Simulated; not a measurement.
# LuH3: the cost of one run

Program: an electronic-structure code. Level of theory: DFT PBE, scalar-relativistic, plane waves, PAW. These are calculated values, not measurements.

### 1 The starting structure

The structure is tetragonal, space group I4/mmm (No. 139). The conventional cell has a = 3.348 Å, b = 3.348 Å, c = 5.564 Å, α = 90.00°, β = 90.00°, γ = 90.00°. Lu (site symmetry 4/mmm) has 12 H at 2.18 to 2.37 Å as nearest neighbours. H (site symmetry -4m2) is surrounded by 4 Lu at 2.18 Å and 4 H at 2.18 Å. H (site symmetry 4/mmm) has 8 H at 2.18 Å and 4 Lu at 2.37 Å as nearest neighbours.

Coordinates:

```xyz
4
Lattice="3.3482 0.0000 0.0000 0.0000 3.3482 0.0000 -1.6741 -1.6741 2.7822" Properties=species:S:1:pos:R:3 pbc="T T T"
Lu    0.0000    0.0000    0.0000
H     0.0000    1.6741    1.3911
H     1.6741    0.0000    1.3911
H     1.6741    1.6741    0.0000
```

The structure comes from the Materials Project (structure only).

### 2 The base run

Contents of input.yaml:

```yaml
crystal:
  lattice:
    - [3.348162, 0.0, 0.0]
    - [0.0, 3.348162, 0.0]
    - [-1.674081, -1.674081, 2.782202]
  atoms:
    - { symbol: Lu, position: [0.0, 0.0, 0.0] }
    - { symbol: H, position: [0.25, 0.75, 0.5] }
    - { symbol: H, position: [0.75, 0.25, 0.5] }
    - { symbol: H, position: [0.5, 0.5, 0.0] }
basis:
  ecutwfc: 420
  fft_grid_basis: typed
kpoints:
  mp_grid: { grid: [12, 12, 12] }
hamiltonian:
  xc: pbe
  pseudopotentials: { kind: paw }
scf:
  occupations: { method: gaussian, width: 0.05 }
output:
  forces: true
  stress: true
  eigenvalues: true
  bader: true
  write_density: true
  volumetric_format: npy
  elf: true
```

Run with:

```sh
dft run input.yaml --threads 1 --pin off --max-ram 2560MiB --backend cpu --events-out ev --progress --plain --runs-dir out
```

Q: Estimate wall time and peak memory on 1 thread of Arm Neoverse N1, shared host.

About 40 s, with a peak of 0.36 GiB.
